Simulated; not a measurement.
# Na2MgInC6N6: what a guessed cell relaxes into, part 4 of 4

Where does this trial cell of Na2MgInC6N6 go when cell and atoms are let free?

DFT PBE, scalar-relativistic, plane waves, PAW. The steps go on from the part before.

## 6. Relaxation on the finer mesh

The end of the coarse run is made exact in the group found at a tolerance of 0.06 Å and reduced to its primitive cell.

input.yaml reads:

```yaml
crystal:
  lattice:
    - [0.0, 5.6694723497, 5.6694723497]
    - [5.6694723497, 0.0, 5.6694723497]
    - [5.6694723497, 5.6694723497, 0.0]
  atoms:
    - { symbol: Na, position: [0.25, 0.25, 0.25] }
    - { symbol: Na, position: [0.75, 0.75, 0.75] }
    - { symbol: Mg, position: [0.5, 0.5, 0.5] }
    - { symbol: In, position: [0.0, 0.0, 0.0] }
    - { symbol: C, position: [0.7940022887, 0.2059977113, 0.2059977113] }
    - { symbol: C, position: [0.2059977113, 0.7940022887, 0.2059977113] }
    - { symbol: C, position: [0.2059977113, 0.2059977113, 0.7940022887] }
    - { symbol: C, position: [0.2059977113, 0.7940022887, 0.7940022887] }
    - { symbol: C, position: [0.7940022887, 0.2059977113, 0.7940022887] }
    - { symbol: C, position: [0.7940022887, 0.7940022887, 0.2059977113] }
    - { symbol: "N", position: [0.691118604, 0.308881396, 0.308881396] }
    - { symbol: "N", position: [0.308881396, 0.691118604, 0.308881396] }
    - { symbol: "N", position: [0.308881396, 0.308881396, 0.691118604] }
    - { symbol: "N", position: [0.308881396, 0.691118604, 0.691118604] }
    - { symbol: "N", position: [0.691118604, 0.308881396, 0.691118604] }
    - { symbol: "N", position: [0.691118604, 0.691118604, 0.308881396] }
basis:
  ecutwfc: 420
kpoints:
  mp_grid: { grid: [6, 6, 6] }
hamiltonian:
  xc: pbe
scf:
  occupations: { method: gaussian, width: 0.1 }
output:
  forces: true
  stress: true
  eigenvalues: true
relax:
  adjacent_minimum: "off"
  f_tol: 0.01
  max_steps: 80
  cell: { stress_tol: 0.05 }
```

On the command line:

```
dft run input.yaml --threads 1 --pin off --max-ram 2560MiB --backend cpu --events-out ev --progress --plain --runs-dir out
```

Log:

```text
Warning: RAYON_NUM_THREADS=1 ignored (pool sized by the plan → 1); use --threads N
Engine: dft, aarch64-unknown-linux-gnu
Pseudopotentials: kind: paw
Pseudopotential: Na, paw, valence charge 9, recommended cutoff 420 eV (normal), Na.paw
Pseudopotential: Mg, paw, valence charge 10, recommended cutoff 420 eV (normal), Mg.paw
Pseudopotential: In, paw, valence charge 13, recommended cutoff 420 eV (normal), In.paw
Pseudopotential: C, paw, valence charge 4, recommended cutoff 420 eV (normal), C.paw
Pseudopotential: N, paw, valence charge 5, recommended cutoff 420 eV (normal), N.paw
Functional definition: PBE
  parameter kappa = 0.804
  parameter beta = 0.06672455060314922
  exchange = pbe_x(kappa = kappa, mu = beta*pi^2/3)
  correlation = pbe_c(beta = beta)
Crystal: 16 atoms, lattice volume = 364.467 Å³
Basis set: ecut = 420 eV, 7119 PW (Γ), exchange–correlation on 108×108×108 points (8 copies of the dense FFT grid, shifted against one another)
Bands: 64, of which v1, the nominal top of the filled ones, is band 48 counted from 1 (47 counted from 0)
Symmetry: 48 space group operations
Space group: Fm-3m (ITA 225), of the structure as read, at distance tolerance 7.1e-5 Å
k-points: 16 of 216
Non-local potential: Na, projectors of the file, l = 0: 3, l = 1: 2, l = 2: 1
Non-local potential: Mg, projectors of the file, l = 0: 3, l = 1: 2, l = 2: 1
Non-local potential: In, projectors of the file, l = 0: 2, l = 1: 2, l = 2: 2, l = 3: 2
Non-local potential: C, projectors of the file, l = 0: 2, l = 1: 2, l = 2: 1
Non-local potential: N, projectors of the file, l = 0: 2, l = 1: 2, l = 2: 1
PAW form: soft (Blöchl's): semilocal exchange-correlation on the pseudo side does not see the compensation charge
PAW one-centre angular grid: Na, 110 points (default); XC on 64 Gauss nodes
PAW one-centre angular grid: Mg, 110 points (default); XC on 64 Gauss nodes
PAW one-centre angular grid: In, 590 points (default); XC on 64 Gauss nodes
PAW one-centre angular grid: C, 110 points (default); XC on 64 Gauss nodes
PAW one-centre angular grid: N, 110 points (default); XC on 64 Gauss nodes
Initial density: superposition of atomic densities (neutral atoms: chi_scale 0, normalization atom), corrected by the library's trained network
Initial wavefunctions: pseudopotential atomic-orbital guess
Functional: x = pbe(κ = 0.804, μ = 0.2195149727645171), c = pbe(β = 0.06672455060314922)
SCF iter   1: F=—  HF=-14301.136580 eV  |F-HF|=—  |Δ(HF+E_count)|=         —  Δρ=4.18e-3  dr2=1.86e-1  ethr=1.77e-3  ⟨swp⟩=6.6  Hψ=4401  notcnv=0
preconditioner: auto → LDOS  [metal: Δε(μ)=0.077 eV  Ē_g=12.163 eV  σ=0.100 eV  W_gap=0.41  n_scr=58 (ndim 8)  ℏωp=16.4 eV  f_vac=0.330  D(μ)=3.47/eV (n_scr^D=14)  β→1.0]
SCF iter   2: F=—  HF=-14301.152337 eV  |F-HF|=—  |Δ(HF+E_count)|=   1.58e-2  Δρ=4.74e-3  dr2=1.39e-1  ethr=1.96e-4  ⟨swp⟩=2.0  Hψ=1860  notcnv=0  defer=140
SCF iter   3: F=—  HF=-14301.162956 eV  |F-HF|=—  |Δ(HF+E_count)|=   1.06e-2  Δρ=5.38e-3  dr2=1.95e-1  ethr=1.46e-4  ⟨swp⟩=2.0  Hψ=1576  notcnv=0  defer=140
SCF iter   4: F=—  HF=-14301.130563 eV  |F-HF|=—  |Δ(HF+E_count)|=   3.24e-2  Δρ=1.02e-3  dr2=7.23e-3  ethr=1.46e-4  ⟨swp⟩=2.0  Hψ=1207  notcnv=0  defer=140
SCF iter   5: F=—  HF=-14301.130312 eV  |F-HF|=—  |Δ(HF+E_count)|=   2.51e-4  Δρ=3.25e-4  dr2=7.84e-4  ethr=7.61e-6  ⟨swp⟩=2.1  Hψ=1784  notcnv=0  defer=140
SCF iter   6: F=—  HF=-14301.130555 eV  |F-HF|=—  |Δ(HF+E_count)|=   2.43e-4  Δρ=8.98e-5  dr2=4.16e-5  ethr=8.26e-7  ⟨swp⟩=2.0  Hψ=1487  notcnv=0  defer=140
SCF iter   7: F=—  HF=-14301.130618 eV  |F-HF|=—  |Δ(HF+E_count)|=   6.25e-5  Δρ=3.32e-5  dr2=3.96e-6  ethr=4.38e-8  ⟨swp⟩=2.0  Hψ=1436  notcnv=0  defer=140
SCF iter   8: F=—  HF=-14301.130625 eV  |F-HF|=—  |Δ(HF+E_count)|=   7.69e-6  Δρ=1.20e-5  dr2=8.72e-7  ethr=4.16e-9  ⟨swp⟩=2.1  Hψ=1482  notcnv=0  defer=140
SCF iter   9: F=-14301.130626 eV  HF=-14301.130626 eV  |F-HF|=3.42e-8  |Δ(HF+E_count)|=   1.18e-6  Δρ=2.77e-6  dr2=1.99e-8  ethr=1.05e-10  ⟨swp⟩=9.6  Hψ=5425  notcnv=0
SCF 1 converged in 9 iterations: F = -14301.130626 eV  dr2 = 1.99e-8
relax step   1: F+E_penalty+E_count = -14301.13062643 eV  Δ(F+E_penalty+E_count) = +0.000e0 eV  max|allowed force component| = 1.937e-2 eV/Å  Δτ_max = 0.0000 Å  P = -0.003 GPa  Ω = 364.467 Å³  (9 SCF iters, dr2 threshold 1.00e-7 eV, accepted)
Crystal: 16 atoms, lattice volume = 364.604 Å³
Initial density: handed on by an earlier stage of this run
Initial wavefunctions: those handed on with the density
iter 1 solved again at ethr=5.71e-8 eV; its pass at ethr=3.10e-3 eV (dr2=5.43e-5 eV) is discarded
SCF iter   1: F=—  HF=-14301.130422 eV  |F-HF|=—  |Δ(HF+E_count)|=         —  Δρ=1.47e-4  dr2=4.35e-5  ethr=5.71e-8  ⟨swp⟩=2.0  Hψ=3796  notcnv=0
preconditioner: auto → LDOS  [metal: Δε(μ)=0.079 eV  Ē_g=10.252 eV  σ=0.100 eV  W_gap=0.42  n_scr=58 (ndim 8)  ℏωp=14.9 eV  f_vac=0.307  D(μ)=3.39/eV (n_scr^D=14)  β→1.0]
SCF iter   2: F=—  HF=-14301.130535 eV  |F-HF|=—  |Δ(HF+E_count)|=   1.13e-4  Δρ=1.72e-4  dr2=1.61e-4  ethr=4.58e-8  ⟨swp⟩=2.3  Hψ=1600  notcnv=0
SCF iter   3: F=—  HF=-14301.130516 eV  |F-HF|=—  |Δ(HF+E_count)|=   1.84e-5  Δρ=5.47e-5  dr2=1.82e-5  ethr=4.58e-8  ⟨swp⟩=2.3  Hψ=1600  notcnv=0
SCF iter   4: F=—  HF=-14301.130437 eV  |F-HF|=—  |Δ(HF+E_count)|=   7.99e-5  Δρ=8.73e-6  dr2=4.19e-7  ethr=1.91e-8  ⟨swp⟩=2.6  Hψ=1530  notcnv=0
SCF iter   5: F=-14301.130436 eV  HF=-14301.130436 eV  |F-HF|=3.97e-9  |Δ(HF+E_count)|=   5.42e-8  Δρ=1.41e-6  dr2=1.53e-8  ethr=2.47e-11  ⟨swp⟩=3.1  Hψ=4077  notcnv=0
SCF 2 converged in 5 iterations: F = -14301.130436 eV  dr2 = 1.53e-8
relax step   2: F+E_penalty+E_count = -14301.13043647 eV  Δ(F+E_penalty+E_count) = +1.900e-4 eV  max|allowed force component| = 1.970e-3 eV/Å  Δτ_max = 0.0006 Å  P = -0.003 GPa  Ω = 364.604 Å³  energy of the carried Pulay correction = -2.055e-4 eV  (5 SCF iters, dr2 threshold 2.35e-8 eV, accepted)
Initial wavefunctions: pseudopotential atomic-orbital guess (no wavefunctions were taken with the density)
iter 1 solved again at ethr=9.20e-8 eV; its pass at ethr=3.10e-3 eV (dr2=8.74e-5 eV) is discarded
SCF iter   1: F=—  HF=-14301.130421 eV  |F-HF|=—  |Δ(HF+E_count)|=         —  Δρ=1.83e-6  dr2=2.01e-8  ethr=9.20e-8  ⟨swp⟩=3.6  Hψ=7119  notcnv=0
eigensolver tolerance schedule: the retry pair's looser diagonalisation over-reported the residual by 4342.79 of it (diagonalisation noise at 0.15 of the residual, at the tolerance the schedule requests for it); recorded, not acted on — ethr = c·dr2/N_el stays at c = 1.0e-1
SCF iter   2: F=—  HF=-14301.130436 eV  |F-HF|=—  |Δ(HF+E_count)|=   1.59e-5  Δρ=2.96e-6  dr2=5.83e-8  ethr=2.12e-11  ⟨swp⟩=3.0  Hψ=2478  notcnv=0
SCF iter   3: F=—  HF=-14301.130436 eV  |F-HF|=—  |Δ(HF+E_count)|=   9.16e-9  Δρ=1.71e-6  dr2=1.27e-8  ethr=2.12e-11  ⟨swp⟩=2.0  Hψ=1785  notcnv=0
SCF iter   4: F=—  HF=-14301.130436 eV  |F-HF|=—  |Δ(HF+E_count)|=  3.82e-10  Δρ=5.94e-7  dr2=1.82e-9  ethr=1.34e-11  ⟨swp⟩=2.0  Hψ=1779  notcnv=0
SCF iter   5: F=—  HF=-14301.130436 eV  |F-HF|=—  |Δ(HF+E_count)|=  2.91e-10  Δρ=3.11e-7  dr2=2.68e-10  ethr=1.92e-12  ⟨swp⟩=2.0  Hψ=1397  notcnv=0
SCF iter   6: F=-14301.130436 eV  HF=-14301.130436 eV  |F-HF|=3.64e-12  |Δ(HF+E_count)|=  1.82e-11  Δρ=2.07e-7  dr2=9.54e-11  ethr=1.00e-12  ⟨swp⟩=5.6  Hψ=3453  notcnv=0
SCF 3 converged in 6 iterations: F = -14301.130436 eV  dr2 = 9.54e-11
relax step   3: F+E_penalty+E_count = -14301.13043647 eV  Δ(F+E_penalty+E_count) = -4.853e-9 eV  max|allowed force component| = 2.024e-3 eV/Å  Δτ_max = 0.0000 Å  P = -0.002 GPa  Ω = 364.604 Å³  stress off target by 2.09e-3 GPa  SCF on the basis re-selected at this cell (its energy is not comparable with the rows above)  (6 SCF iters)
basis re-selected at this cell: Δ(F+E_penalty+E_count) = -4.853e-9 eV, ΔP = +0.001 GPa vs the last step (what re-selecting the basis moved, of the pressure what is left beyond the Pulay correction that the steps carried, after the strain that the cell walked since its last selection, with what the two solves' SCF thresholds leave and, on support functions, any second-order correction that the steps lacked; it is no measure of the basis error at this ecutwfc). This SCF's stress stands 2.09e-3 GPa from its target on what of the cell is left free (relax.cell.stress_tol is 5.00e-2 GPa) and its largest allowed force component is 2.02e-3 eV/Å (relax.f_tol is 1.00e-2 eV/Å): within both
SCF converged after 6 iterations
Free energy (F): -14301.130436 eV
Harris-Foulkes:  -14301.130436 eV  (|F-HF|=3.64e-12)
Internal energy: -14301.113492 eV  (E = F + TS)
E sigma→0 (E₀):  -14301.121964 eV
Entropy (-TS):   -0.016945 eV (-1.059 meV/atom)
Fermi energy:    3.321821 eV
--- Per-component energies (eV) ---
  E_band       = -1377.492929
  E_kinetic    = 1840.589646
  E_local      = -10420.316772  (includes V_loc(G=0)·N_el)
  E_nonlocal   = 1149.993283
  E_hartree    = 3823.213611
  E_xc         = -949.012713
  E_vxc        = -1021.179453  (∫ρ·V_xc dr)
  E_paw        = -6337.399621  (= ΣΔE_a)
  E_vpaw       = -573.007222  (= ΣTr[D̂ρ^β])
  E_aug_tail   = 0.000587  (compensation charges beyond the density's cutoff)
  E_ewald      = -3408.181513
  E_smearing   = -0.016945  (= −TS)
  E_closure    = -0.000000  (closes the sum)
  Σ components = -14301.130436   (vs F -14301.130436, Δ=0.00e0)
--- Forces (eV/Å), atoms counted from 1 ---
  atom   1  Na    -0.00000000    -0.00000000    -0.00000000
  atom   2  Na     0.00000000     0.00000000     0.00000000
  atom   3  Mg     0.00000000    -0.00000000     0.00000000
  atom   4  In     0.00000000     0.00000000     0.00000000
  atom   5  C     -0.00202416    -0.00000000     0.00000000
  atom   6  C     -0.00000000    -0.00202416    -0.00000000
  atom   7  C     -0.00000000    -0.00000000    -0.00202416
  atom   8  C      0.00202416     0.00000000    -0.00000000
  atom   9  C      0.00000000     0.00202416     0.00000000
  atom  10  C      0.00000000     0.00000000     0.00202416
  atom  11  N     -0.00011278     0.00000000     0.00000000
  atom  12  N      0.00000000    -0.00011278     0.00000000
  atom  13  N      0.00000000     0.00000000    -0.00011278
  atom  14  N      0.00011278     0.00000000    -0.00000000
  atom  15  N     -0.00000000     0.00011278    -0.00000000
  atom  16  N     -0.00000000    -0.00000000     0.00011278
  max |Σ_I F_I| component: 8.43e-18 eV/Å
--- Stress (GPa, compression-positive) ---
       -0.002091      -0.000000      -0.000000
       -0.000000      -0.002091      -0.000000
       -0.000000      -0.000000      -0.002091
  P = ⅓ Tr σ = -0.0021 GPa (-0.021 kbar)
--- Band table (eV; the first three rows and the last of 16) ---
  k-point 0: bands = ["-73.1735", "-51.7699", "-51.7699", "-39.9295", "-39.9295", "-39.9295", "-23.6788", "-23.6788", "-23.6788", "-23.6788", "-23.6788", "-23.6788", "-16.8179", "-16.6854", "-16.6854", "-16.6854", "-16.6388", "-16.6388", "-13.1070", "-13.1070", "-12.9010", "-12.9010", "-12.9010", "-7.7087", "-5.7843", "-5.7843", "-5.7843", "-5.6605", "-4.6716", "-4.6716", "-3.3823", "-3.3823", "-3.3823", "-3.2631", "-3.2631", "-3.2631", "-2.8220", "-2.8220", "-2.8220", "-2.7306", "-2.7306", "-2.7306", "-2.3839", "-2.3839", "-2.3839", "-1.3581", "-1.3581", "2.5856", "3.8497", "3.8497", "3.8497", "3.8976", "4.7409", "4.7409", "4.7409", "5.4377", "5.7108", "5.7108", "5.7108", "6.6087", "6.6087", "6.6087", "6.8374", "6.8374"]
  k-point 1: bands = ["-73.1735", "-51.7699", "-51.7699", "-39.9295", "-39.9295", "-39.9295", "-23.6788", "-23.6788", "-23.6788", "-23.6788", "-23.6788", "-23.6788", "-16.8125", "-16.6911", "-16.6845", "-16.6845", "-16.6397", "-16.6397", "-13.1072", "-13.1072", "-12.9010", "-12.9010", "-12.9010", "-7.6595", "-6.1842", "-5.7308", "-5.7308", "-5.2406", "-4.7862", "-4.7862", "-3.5433", "-3.3895", "-3.3895", "-3.1636", "-3.1566", "-3.1566", "-2.8430", "-2.8310", "-2.8310", "-2.7488", "-2.7488", "-2.7109", "-2.4073", "-2.3752", "-2.3752", "-1.3846", "-1.3846", "2.7104", "3.7251", "3.9368", "3.9368", "4.1087", "4.6238", "4.7755", "4.7755", "5.4553", "5.6233", "5.6233", "5.7729", "6.4492", "6.5870", "6.5870", "6.6587", "6.6587"]
  k-point 2: bands = ["-73.1735", "-51.7699", "-51.7699", "-39.9295", "-39.9295", "-39.9295", "-23.6788", "-23.6788", "-23.6788", "-23.6788", "-23.6788", "-23.6788", "-16.7998", "-16.7044", "-16.6827", "-16.6827", "-16.6417", "-16.6417", "-13.1076", "-13.1076", "-12.9010", "-12.9010", "-12.9010", "-7.5337", "-6.5647", "-5.5767", "-5.5767", "-5.0454", "-5.0454", "-4.7959", "-3.8080", "-3.3381", "-3.3381", "-3.0598", "-3.0305", "-3.0305", "-2.9064", "-2.9064", "-2.8983", "-2.7267", "-2.7267", "-2.6571", "-2.4676", "-2.3452", "-2.3452", "-1.4464", "-1.4464", "3.0415", "3.6464", "4.1685", "4.1685", "4.2475", "4.4622", "4.7836", "4.7836", "5.3864", "5.4969", "5.4969", "5.9314", "6.2680", "6.2680", "6.3015", "6.6022", "6.6022"]
  k-point 15: bands = ["-73.1735", "-51.7699", "-51.7699", "-39.9295", "-39.9295", "-39.9295", "-23.6788", "-23.6788", "-23.6788", "-23.6788", "-23.6788", "-23.6787", "-16.7895", "-16.6952", "-16.6865", "-16.6862", "-16.6562", "-16.6403", "-13.1089", "-13.1074", "-12.9010", "-12.9010", "-12.9010", "-7.4095", "-6.5830", "-5.7279", "-5.7054", "-5.4307", "-4.9300", "-3.9255", "-3.8308", "-3.7249", "-3.4308", "-3.2725", "-3.1023", "-3.0436", "-2.8282", "-2.8056", "-2.8031", "-2.7477", "-2.6384", "-2.5280", "-2.5141", "-2.3357", "-2.3003", "-1.6532", "-1.4057", "3.5710", "3.5764", "4.4016", "4.4774", "4.4913", "4.7207", "4.8248", "4.8407", "4.8672", "5.3457", "5.3492", "5.4044", "5.6115", "5.8146", "6.1361", "6.3378", "6.3466"]
--- Relaxed structure (2 steps of the walk, 2 accepted, 1 SCFs on fresh bases) ---
  F+E_penalty+E_count = -14301.13043647 eV   max|allowed force component| = 2.024e-3 eV/Å   (the final SCF, on the basis selected at the relaxed cell)
  cell:  # Å, volume = 364.6043 Å³
    - [8.757670681539296e-36, 5.6701856760777325, 5.6701856760777325]
    - [5.6701856760777325, 2.388455640419808e-36, 5.6701856760777325]
    - [5.6701856760777325, 5.6701856760777325, 6.369215041119488e-36]
  atoms:
    - { symbol: Na, position: [0.25, 0.25, 0.25] }
    - { symbol: Na, position: [0.75, 0.75, 0.75] }
    - { symbol: Mg, position: [0.5, 0.5, 0.5] }
    - { symbol: In, position: [1.7928291629448543e-21, 1.7928291629448392e-21, -1.195219441963244e-21] }
    - { symbol: C, position: [0.7939457158311698, 0.2060542841688302, 0.2060542841688302] }
    - { symbol: C, position: [0.2060542841688302, 0.7939457158311698, 0.2060542841688302] }
    - { symbol: C, position: [0.20605428416883018, 0.20605428416883018, 0.7939457158311698] }
    - { symbol: C, position: [0.2060542841688302, 0.7939457158311698, 0.7939457158311698] }
    - { symbol: C, position: [0.7939457158311698, 0.2060542841688302, 0.7939457158311698] }
    - { symbol: C, position: [0.7939457158311698, 0.7939457158311698, 0.2060542841688302] }
    - { symbol: N, position: [0.691086619163239, 0.30891338083676106, 0.308913380836761] }
    - { symbol: N, position: [0.30891338083676106, 0.691086619163239, 0.308913380836761] }
    - { symbol: N, position: [0.30891338083676106, 0.30891338083676106, 0.691086619163239] }
    - { symbol: N, position: [0.3089133808367609, 0.6910866191632391, 0.6910866191632392] }
    - { symbol: N, position: [0.6910866191632391, 0.3089133808367609, 0.6910866191632392] }
    - { symbol: N, position: [0.6910866191632391, 0.6910866191632391, 0.3089133808367609] }
```

Wall time 2.6 min (1 thread of Arm Neoverse N1, shared host); peak memory 0.74 GiB.

Step by step:

| step | energy from step 1 (eV/cell) | largest force component (eV/Å) | pressure (GPa) | volume (Å³) |
| --- | --- | --- | --- | --- |
| 1 | 0.0000 | 0.0194 | 0.00 | 364.47 |
| 2 | 0.0002 | 0.0020 | 0.00 | 364.60 |
| 3 | 0.0002 | 0.0020 | 0.00 | 364.60 |

Step 1 is the start. Step 3 repeats the geometry before it on a plane-wave basis chosen anew for that cell, so its energy need not be comparable with the rows above.

|  | before | after | change |
| --- | --- | --- | --- |
| a (Å) | 8.018 | 8.019 | 0.0 % |
| b (Å) | 8.018 | 8.019 | 0.0 % |
| c (Å) | 8.018 | 8.019 | 0.0 % |
| volume (Å³/atom) | 22.78 | 22.79 | 0.0 % |
| shortest distance (Å) | 1.167 | 1.166 | 0.0 % |
| space group (0.01 Å) | Fm-3m | Fm-3m | same |

The run keeps the 48 symmetry operations of the start, so it could not have lowered the symmetry.

## 7. What came out

This closing draws on all 4 parts. Changes of volume or cell count from the first structure of part 1.

| quantity | value |
| --- | --- |
| symmetry at the end (tolerance 0.05 Å) | space group Fm-3m (No. 225) |
| conventional cell | a = 11.340 Å, b = 11.340 Å, c = 11.340 Å, α = 90.00°, β = 90.00°, γ = 90.00° |
| volume | 22.79 Å³/atom |
| energy over the elements (uncorrected; H, N, O, F and Cl as molecules) | +0.19 eV/atom |
| gap on the mesh | none (metal) |

What this shows: The space group Fm-3m (No. 225) is kept, and the volume per atom grows by 26.3 % from the first guess. With a positive formation energy it can't be a ground state. No finished test with a distortion of lower symmetry is shown, so the end may be a saddle point. A spin-polarised run here lost its starting moments, which speaks against magnetism, though one start doesn't rule it out. Other magnetic orders were not searched.
